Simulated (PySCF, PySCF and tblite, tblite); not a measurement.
# C₇H₉NO: a path driven as rotation about a bond, and NMR exchange, part 2 of 2

PySCF and tblite. Atoms count from 0.

### Step 10. Shieldings, start: BP86/pcSseg-1

The job: settings as JSON, then the geometry in Å.

```
{"job": {"kind": "nmr", "xc": "BP86", "basis": "pcSseg-1", "pop": false}, "charge": 0, "multiplicity": 1}
C      3.716937     0.551185     0.783560
C      2.744082    -0.171597     0.252400
O      1.440694     0.181665     0.381740
C      0.496939    -0.602082    -0.185180
C     -0.802831    -0.317357    -0.097632
C     -2.048620    -0.990368    -0.615817
C     -2.880727     0.134094     0.040025
C     -1.592224     0.752445     0.526414
N     -1.386211     1.790373     1.202202
H      3.505777     1.447104     1.338099
H      4.742405     0.257416     0.672173
H      2.933245    -1.080627    -0.311859
H      0.852098    -1.482146    -0.719242
H     -2.224948    -1.985660    -0.209536
H     -2.117534    -1.035838    -1.702095
H     -3.438155     0.763119    -0.650216
H     -3.545501    -0.185117     0.839423
H     -0.404184     1.979709     1.393299
```

The log of the run:

```text
coarse grid: 15336 points
cycle   1  E = -401.7704713868  dE =  1.287e+00  |g| = 7.797e-01  |ddm| = 4.181e+00
cycle   2  E = -401.4072234021  dE =  3.632e-01  |g| = 1.422e+00  |ddm| = 2.570e+00
cycle   3  E = -401.8670549323  dE = -4.598e-01  |g| = 4.048e-01  |ddm| = 2.034e+00
cycle   4  E = -401.9113512886  dE = -4.430e-02  |g| = 1.102e-01  |ddm| = 5.119e-01
cycle   5  E = -401.9132402775  dE = -1.889e-03  |g| = 5.882e-02  |ddm| = 1.258e-01
cycle   6  E = -401.9138431567  dE = -6.029e-04  |g| = 1.673e-02  |ddm| = 5.243e-02
cycle   7  E = -401.9138845262  dE = -4.137e-05  |g| = 9.892e-03  |ddm| = 2.317e-02
cycle   8  E = -401.9139088193  dE = -2.429e-05  |g| = 1.497e-03  |ddm| = 9.574e-03
cycle   9  E = -401.9139093195  dE = -5.002e-07  |g| = 4.438e-04  |ddm| = 1.811e-03
final grid: 149008 points
cycle  10  E = -402.0017062151  dE = -5.703e-05  |g| = 1.015e-02  |ddm| = 5.488e-02
cycle  11  E = -402.0016162995  dE =  8.992e-05  |g| = 2.297e-02  |ddm| = 2.571e-02
cycle  12  E = -402.0017197471  dE = -1.034e-04  |g| = 4.936e-03  |ddm| = 2.142e-02
cycle  13  E = -402.0017265615  dE = -6.814e-06  |g| = 8.492e-04  |ddm| = 5.089e-03
cycle  14  E = -402.0017267594  dE = -1.979e-07  |g| = 3.165e-04  |ddm| = 9.542e-04
cycle  15  E = -402.0017267220  dE =  3.745e-08  |g| = 1.181e-04  |ddm| = 4.089e-04
cycle  16  E = -402.0017267846  dE = -6.259e-08  |g| = 2.861e-05  |ddm| = 1.401e-04
cycle  17  E = -402.0017267253  dE =  5.933e-08  |g| = 1.045e-05  |ddm| = 3.472e-05
cycle  18  E = -402.0017267253  dE = -2.501e-11  |g| = 2.852e-06  |ddm| = 1.417e-05
converged SCF energy = -402.0017267253

GIAO shielding tensors (ppm)
atom      isotropic    diamagn.    paramagn.     s11        s22        s33       span
  0 C       86.393     255.493    -169.101     -9.573    107.547    161.203    170.776
  1 C       25.908     251.145    -225.237    -67.097     65.986     78.834    145.931
  2 O      108.971     401.810    -292.838     15.083     45.503    266.327    251.244
  3 C       39.070     254.469    -215.398    -20.556     58.783     78.985     99.541
  4 C       57.480     262.914    -205.434    -15.821     76.093    112.168    127.990
  5 C      161.139     249.583     -88.444    150.227    165.041    168.149     17.922
  6 C      145.560     260.132    -114.572    129.172    145.571    161.936     32.764
  7 C       10.859     250.470    -239.611    -87.890     14.327    106.140    194.029
  8 N      -71.132     329.452    -400.584   -355.227    -71.709    213.539    568.766
  9 H       26.816      32.570      -5.754     24.574     25.316     30.559      5.984
 10 H       27.244      27.116       0.128     25.475     26.384     29.873      4.398
 11 H       25.110      30.385      -5.275     23.529     23.778     28.024      4.495
 12 H       25.639      33.916      -8.277     22.812     25.133     28.971      6.159
 13 H       29.248      29.421      -0.173     26.061     27.401     34.282      8.221
 14 H       29.247      29.727      -0.480     26.060     27.400     34.282      8.222
 15 H       28.915      29.756      -0.841     25.886     27.368     33.492      7.606
 16 H       28.915      29.499      -0.585     25.885     27.368     33.492      7.607
 17 H       21.080      38.811     -17.731     13.411     23.283     26.545     13.133
```

It took 37 s on 1 thread of Arm Neoverse V2, shared host; peak memory 0.71 GiB.

Key values: HOMO -5.52 eV, LUMO -2.16 eV; dipole 3.76 D.

### Step 11. Single-point energy, saddle of leg 1: BP86/pcSseg-1

The job: settings as JSON, then the geometry in Å.

```
{"job": {"kind": "sp", "xc": "BP86", "basis": "pcSseg-1", "pop": false}, "charge": 0, "multiplicity": 1}
C      3.395694     0.757544     0.567847
C      2.379046     0.125208     0.008711
O      1.499435    -0.617343     0.746176
C      0.464215    -1.213035     0.066025
C     -0.719326    -0.631362    -0.084128
C     -2.021119    -1.041229    -0.723593
C     -2.600537     0.341921    -0.352939
C     -1.279723     0.684793     0.290147
N     -0.906872     1.720191     0.888959
H      3.569562     0.706873     1.627143
H      4.073781     1.336653    -0.028226
H      2.180622     0.165408    -1.057146
H      0.673333    -2.212151    -0.311655
H     -2.507476    -1.884796    -0.236608
H     -1.953339    -1.242237    -1.791763
H     -2.856498     0.979658    -1.196242
H     -3.437205     0.327767     0.341811
H      0.046407     1.696137     1.245481
```

The log of the run:

```text
coarse grid: 15336 points
cycle   1  E = -401.7658136644  dE =  1.258e+00  |g| = 7.821e-01  |ddm| = 4.153e+00
cycle   2  E = -401.4378436157  dE =  3.280e-01  |g| = 1.403e+00  |ddm| = 2.509e+00
cycle   3  E = -401.8641880032  dE = -4.263e-01  |g| = 3.845e-01  |ddm| = 1.944e+00
cycle   4  E = -401.9033344341  dE = -3.915e-02  |g| = 1.074e-01  |ddm| = 4.762e-01
cycle   5  E = -401.9052570570  dE = -1.923e-03  |g| = 5.406e-02  |ddm| = 1.310e-01
cycle   6  E = -401.9057788496  dE = -5.218e-04  |g| = 1.575e-02  |ddm| = 4.826e-02
cycle   7  E = -401.9058150568  dE = -3.621e-05  |g| = 9.621e-03  |ddm| = 2.095e-02
cycle   8  E = -401.9058387598  dE = -2.370e-05  |g| = 1.472e-03  |ddm| = 9.249e-03
cycle   9  E = -401.9058391963  dE = -4.364e-07  |g| = 6.336e-04  |ddm| = 1.936e-03
final grid: 149008 points
cycle  10  E = -401.9936507422  dE = -5.462e-05  |g| = 1.016e-02  |ddm| = 4.731e-02
cycle  11  E = -401.9935695386  dE =  8.120e-05  |g| = 2.217e-02  |ddm| = 2.525e-02
cycle  12  E = -401.9936645356  dE = -9.500e-05  |g| = 4.644e-03  |ddm| = 2.051e-02
cycle  13  E = -401.9936707100  dE = -6.174e-06  |g| = 8.520e-04  |ddm| = 4.834e-03
cycle  14  E = -401.9936708801  dE = -1.701e-07  |g| = 2.973e-04  |ddm| = 9.955e-04
cycle  15  E = -401.9936709001  dE = -2.000e-08  |g| = 9.783e-05  |ddm| = 3.669e-04
cycle  16  E = -401.9936709021  dE = -1.990e-09  |g| = 3.070e-05  |ddm| = 1.135e-04
cycle  17  E = -401.9936709023  dE = -2.110e-10  |g| = 9.140e-06  |ddm| = 3.426e-05
converged SCF energy = -401.9936709023
```

Wall time 27 s (1 thread of Arm Neoverse V2, shared host); peak memory 0.49 GiB.

In short: HOMO -5.80 eV, LUMO -2.49 eV; dipole 2.73 D.

### Step 12. Shieldings, end: BP86/pcSseg-1

The job: settings as JSON, then the geometry in Å.

```
{"job": {"kind": "nmr", "xc": "BP86", "basis": "pcSseg-1", "pop": false}, "charge": 0, "multiplicity": 1}
C      3.144375     0.794703     0.882107
C      2.140192     0.245328     0.219567
O      1.756767    -1.046123     0.436456
C      0.501035    -1.420695     0.105910
C     -0.597715    -0.671657    -0.014066
C     -1.996175    -1.073871    -0.423108
C     -2.439898     0.389095    -0.220142
C     -1.042605     0.711779     0.246769
N     -0.611830     1.776473     0.754194
H      3.660436     0.258257     1.657871
H      3.474246     1.790054     0.653644
H      1.602331     0.759411    -0.570027
H      0.452093    -2.492568    -0.056117
H     -2.470213    -1.787048     0.249753
H     -2.079547    -1.444443    -1.444040
H     -2.725476     0.910271    -1.131206
H     -3.207012     0.553813     0.532695
H      0.362555     1.776943     1.047710
```

The log of the run:

```text
coarse grid: 15336 points
cycle   1  E = -401.7730601457  dE =  1.275e+00  |g| = 7.660e-01  |ddm| = 4.131e+00
cycle   2  E = -401.4771525429  dE =  2.959e-01  |g| = 1.343e+00  |ddm| = 2.227e+00
cycle   3  E = -401.8676331347  dE = -3.905e-01  |g| = 3.834e-01  |ddm| = 1.708e+00
cycle   4  E = -401.9060261032  dE = -3.839e-02  |g| = 1.068e-01  |ddm| = 4.839e-01
cycle   5  E = -401.9079585371  dE = -1.932e-03  |g| = 5.146e-02  |ddm| = 1.263e-01
cycle   6  E = -401.9084268369  dE = -4.683e-04  |g| = 1.641e-02  |ddm| = 5.181e-02
cycle   7  E = -401.9084645796  dE = -3.774e-05  |g| = 9.464e-03  |ddm| = 2.173e-02
cycle   8  E = -401.9084891239  dE = -2.454e-05  |g| = 1.542e-03  |ddm| = 9.222e-03
cycle   9  E = -401.9084896583  dE = -5.344e-07  |g| = 4.062e-04  |ddm| = 1.622e-03
final grid: 149008 points
cycle  10  E = -401.9978303440  dE = -6.589e-05  |g| = 1.033e-02  |ddm| = 4.863e-02
cycle  11  E = -401.9977285258  dE =  1.018e-04  |g| = 2.402e-02  |ddm| = 2.575e-02
cycle  12  E = -401.9978445594  dE = -1.160e-04  |g| = 4.949e-03  |ddm| = 2.241e-02
cycle  13  E = -401.9978516290  dE = -7.070e-06  |g| = 8.205e-04  |ddm| = 5.162e-03
cycle  14  E = -401.9978516949  dE = -6.593e-08  |g| = 3.584e-04  |ddm| = 1.023e-03
cycle  15  E = -401.9978517216  dE = -2.665e-08  |g| = 1.509e-04  |ddm| = 4.741e-04
cycle  16  E = -401.9978517270  dE = -5.401e-09  |g| = 3.410e-05  |ddm| = 1.606e-04
cycle  17  E = -401.9978517272  dE = -2.162e-10  |g| = 1.581e-05  |ddm| = 4.037e-05
converged SCF energy = -401.9978517272

GIAO shielding tensors (ppm)
atom      isotropic    diamagn.    paramagn.     s11        s22        s33       span
  0 C       84.001     255.149    -171.148    -13.050    103.667    161.386    174.436
  1 C       25.236     260.648    -235.412    -74.313     57.780     92.241    166.554
  2 O      108.268     395.849    -287.581     14.441     66.069    244.295    229.854
  3 C       38.066     249.700    -211.633    -31.648     55.113     90.734    122.382
  4 C       57.283     266.178    -208.895    -17.582     76.289    113.142    130.724
  5 C      160.731     251.339     -90.608    147.963    165.533    168.696     20.733
  6 C      145.435     258.216    -112.781    130.041    143.416    162.847     32.805
  7 C       12.504     249.381    -236.877    -84.686     13.372    108.828    193.514
  8 N      -70.598     328.778    -399.376   -349.544    -69.255    207.006    556.550
  9 H       26.716      30.382      -3.665     23.994     25.646     30.510      6.516
 10 H       26.935      30.496      -3.561     24.730     26.241     29.834      5.104
 11 H       24.680      35.883     -11.203     21.994     24.032     28.012      6.018
 12 H       25.681      30.955      -5.274     21.805     26.461     28.776      6.971
 13 H       29.230      29.431      -0.201     26.112     27.295     34.285      8.173
 14 H       29.252      29.792      -0.540     26.185     27.349     34.222      8.037
 15 H       28.881      30.454      -1.574     26.160     27.233     33.249      7.089
 16 H       28.987      29.781      -0.794     25.799     27.469     33.691      7.892
 17 H       20.963      37.728     -16.765     13.761     21.906     27.221     13.460
```

It took 37 s on 1 thread of Arm Neoverse V2, shared host; peak memory 0.73 GiB.

In short: HOMO -5.68 eV, LUMO -2.30 eV; dipole 1.98 D.

### Step 13. Second level: BP86/pcSseg-1 + D3(BJ)

The job: settings as JSON, then the geometry in Å.

```
{"job": {"smiles": "C=CO/C=C1/CCC1=N", "charge": 0, "mult": 1, "motion": "rotation", "what": "enol ether", "atoms": [3, 2], "drives": [{"terms": [["t", [4, 3, 2, 1], 0.5], ["t", [12, 3, 2, 1], 0.5]], "by": 180, "n": 12}], "study": "path", "level": {"kind": "nmr", "xc": "BP86", "basis": "pcSseg-1", "wide": true}, "fields": [90, 100, 360], "first": 3, "seed": 786, "kind": "pathvar"}, "charge": 0, "multiplicity": 1}
C      3.716937     0.551185     0.783560
C      2.744082    -0.171597     0.252400
O      1.440694     0.181665     0.381740
C      0.496939    -0.602082    -0.185180
C     -0.802831    -0.317357    -0.097632
C     -2.048620    -0.990368    -0.615817
C     -2.880727     0.134094     0.040025
C     -1.592224     0.752445     0.526414
N     -1.386211     1.790373     1.202202
H      3.505777     1.447104     1.338099
H      4.742405     0.257416     0.672173
H      2.933245    -1.080627    -0.311859
H      0.852098    -1.482146    -0.719242
H     -2.224948    -1.985660    -0.209536
H     -2.117534    -1.035838    -1.702095
H     -3.438155     0.763119    -0.650216
H     -3.545501    -0.185117     0.839423
H     -0.404184     1.979709     1.393299
```

The log of the run:

```text
stationary points (kcal/mol above the start)
  n  kind          group   xTB      DFT    lowest mode
  0  minimum      Cs       0.00     0.00      62.9
  1  saddle       C1       5.98     4.31    -135.2
  2  minimum      C1       1.27     0.94      66.3

GFN2-xTB energies: T/K, barrier G, reaction G (kcal/mol), k forward, k back (1/s)
 150.00     5.59     1.64    4.5e+04   5.57e+06
 200.00     5.66     1.70   5.46e+06   1.98e+08
 250.00     5.75     1.77   9.86e+07   1.73e+09
 298.15     5.84     1.83   6.46e+08   7.11e+09
 350.00     5.96     1.90   2.76e+09   2.12e+10
 400.00     6.09     1.97   7.87e+09   4.68e+10
 500.00     6.36     2.10   3.45e+10   1.43e+11

PBE0/pcSseg-1 + D3(BJ) energies: T/K, barrier G, reaction G (kcal/mol), k forward, k back (1/s)
 150.00     3.71     1.78   2.47e+07   4.84e+09
 200.00     3.78     1.84   6.19e+08   3.17e+10
 250.00     3.87     1.90   4.35e+09      1e+11
 298.15     3.96     1.97   1.54e+10   2.14e+11
 350.00     4.08     2.04   4.12e+10   3.86e+11
 400.00     4.21     2.10   8.39e+10   5.92e+11
 500.00     4.48     2.24   2.29e+11   1.09e+12

BP86/pcSseg-1 + D3(BJ) energies: T/K, barrier G, reaction G (kcal/mol), k forward, k back (1/s)
 150.00     3.92     1.32   1.23e+07   5.12e+08
 200.00     3.99     1.38   3.68e+08   5.89e+09
 250.00     4.07     1.44   2.87e+09   2.61e+10
 298.15     4.17     1.51   1.09e+10   6.91e+10
 350.00     4.29     1.57   3.06e+10   1.47e+11
 400.00     4.41     1.64   6.47e+10   2.55e+11
 500.00     4.69     1.77   1.86e+11   5.55e+11
```

Run time: 3 min. Hardware: 1 thread of Arm Neoverse V2, shared host; peak memory 0.88 GiB. This counts the runs that the step sums up.

Barriers by level (kcal/mol; entropies in cal/(mol K)). Zero-point and thermal terms come from xTB in every row. ΔG‡ leaves symmetry out; the rate counts equivalent paths (a factor of 2); effective ΔG‡, where given, is the barrier that would give that rate by Eyring's equation alone:

```tsv
level	ΔE‡	with zero-point	ΔH‡	ΔS‡	ΔG‡ (298 K)	ΔE of reaction	k at 298 K (1/s)	effective ΔG‡
GFN2-xTB	5.98	5.49	5.14	-2.4	5.84	1.27	6.5e+08	5.43
PBE0/pcSseg-1 + D3(BJ)	4.10	3.61	3.26	-2.4	3.96	1.40	1.5e+10	3.55
BP86/pcSseg-1 + D3(BJ)	4.31	3.82	3.47	-2.4	4.17	0.94	1.1e+10	3.76
```

### Step 14. What came out

This closing draws on all 2 parts.

| quantity | value |
| --- | --- |
| barrier (PBE0/pcSseg-1 + D3(BJ)) | ΔE‡ 4.1, ΔG‡(298 K) 4.0 kcal/mol |
| barrier (GFN2-xTB) | ΔE‡ 6.0 kcal/mol |
| rate at 298 K | 1.5e+10 s⁻¹ |
| end of the path | 1.4 kcal/mol from the start |

The barrier is 4.1 kcal/mol at the DFT level (xTB: 6.0); with thermal terms and the count of paths the DFT value gives a rate of 1.5e+10 s⁻¹ at 298 K. An error of 1.4 kcal/mol changes that rate tenfold. BP86/pcSseg-1 + D3(BJ) moves the barrier from 4.1 to 4.3 kcal/mol.
